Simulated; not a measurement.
# Li4NbO5: the cost of one run

Program: an electronic-structure code. Level of theory: DFT PBE, scalar-relativistic, plane waves, PAW. These are calculated values, not measurements.

5 further runs of the same task are left out: 5 set aside as unsound or not needed. Runs told in other sessions of the task aren't counted.

## Step 1: Starting point

It takes space group I4/m (No. 87, tetragonal). Conventional cell: a = 7.702 Å, b = 7.702 Å, c = 3.296 Å, α = 90.00°, β = 90.00°, γ = 90.00°. Li (site symmetry m) has 4 O at 1.94 to 2.07 Å in its first shell of neighbours. Around Nb (site symmetry 4/m) lie 4 O at 1.95 Å. Around O (site symmetry m) lie 4 Li at 1.94 to 2.07 Å and 1 Nb at 1.95 Å.

Structure file:

```xyz
9
Lattice="-3.8512 3.8512 1.6479 3.8512 -3.8512 1.6479 3.8512 3.8512 -1.6479" Properties=species:S:1:pos:R:3 pbc="T T T"
Li    1.2157    2.5727    0.0000
Li   -1.2784    2.6355    1.6479
Li    5.1296    1.2157    0.0000
Li    2.6355    1.2784    1.6479
Nb    0.0000    0.0000    0.0000
O     0.6075    5.8494    0.0000
O     1.9982    3.2437    1.6479
O     1.8530    0.6075    0.0000
O     3.2437   -1.9982    1.6479
```

It goes back to an entry of the Materials Project, which need not be the stable form.

This cell was relaxed beforehand with the same method: volume 10.86 Å³/atom, gap on the mesh 1.24 eV.

## Step 2: The scan

Atoms count from 1 in the order of the input.

A guest moved over a lattice plane through the rigid host; the plane is (0 −1 0) of the conventional cell, half-way across the widest gap between atomic layers, origin above Li2.

The axes are (1) place of O10 along a1: 12 values from 0.000 to 0.917, periodic; (2) place of O10 along a2: 12 values from 0.000 to 0.917, periodic.

Nothing else is relaxed (host rigid, guest held in the plane). Points are written as (first, second).

The two vectors of the plane (Å): (0.000, 0.000, -3.296); (-7.702, 0.000, 0.000).

## Step 3: The run at (0/12, 2/12) of the map's two axes

Contents of input.yaml:

```yaml
crystal:
  lattice:
    - [-3.8511876476, 3.8511876476, 1.6478617647]
    - [3.8511876476, -3.8511876476, 1.6478617647]
    - [3.8511876476, 3.8511876476, -1.6478617647]
  atoms:
    - { symbol: Li, position: [0.3340188154, 0.1578391984, 0.4918580138] }
    - { symbol: Li, position: [0.8421608016, 0.3340188154, 0.1761796169] }
    - { symbol: Li, position: [0.1578391984, 0.6659811846, 0.8238203831] }
    - { symbol: Li, position: [0.6659811846, 0.8421608016, 0.5081419862] }
    - { symbol: Nb, position: [0.0, 0.0, 0.0] }
    - { symbol: O, position: [0.7594283594, 0.0788716348, 0.8382999942] }
    - { symbol: O, position: [0.9211283652, 0.7594283594, 0.6805567245] }
    - { symbol: O, position: [0.0788716348, 0.2405716406, 0.3194432755] }
    - { symbol: O, position: [0.2405716406, 0.9211283652, 0.1617000058] }
    - { symbol: O, position: [0.8816940609, 0.1673521487, 0.0490462096] }
total_charge: -2
basis:
  ecutwfc: 420
kpoints:
  mp_grid: { grid: [8, 8, 8] }
hamiltonian:
  xc: pbe
  pseudopotentials: { kind: paw, paw: { folder: soft_1 } }
scf:
  occupations: { method: gaussian, width: 0.05 }
output:
  forces: true
  stress: true
  eigenvalues: true
  write_density: true
  write_potential: true
  elf: true
  volumetric_format: npy
```

The run is started by

```console
$ dft run input.yaml --threads 4 --pin off --max-ram 8192MiB --backend cpu --events-out ev --progress --plain --runs-dir out
```

What time and memory should one allow on 4 threads of Intel Xeon Platinum 8223CL at 3.00GHz (Skylake/Cascade Lake), shared host?

About 18 s, with a peak of 0.75 GiB.
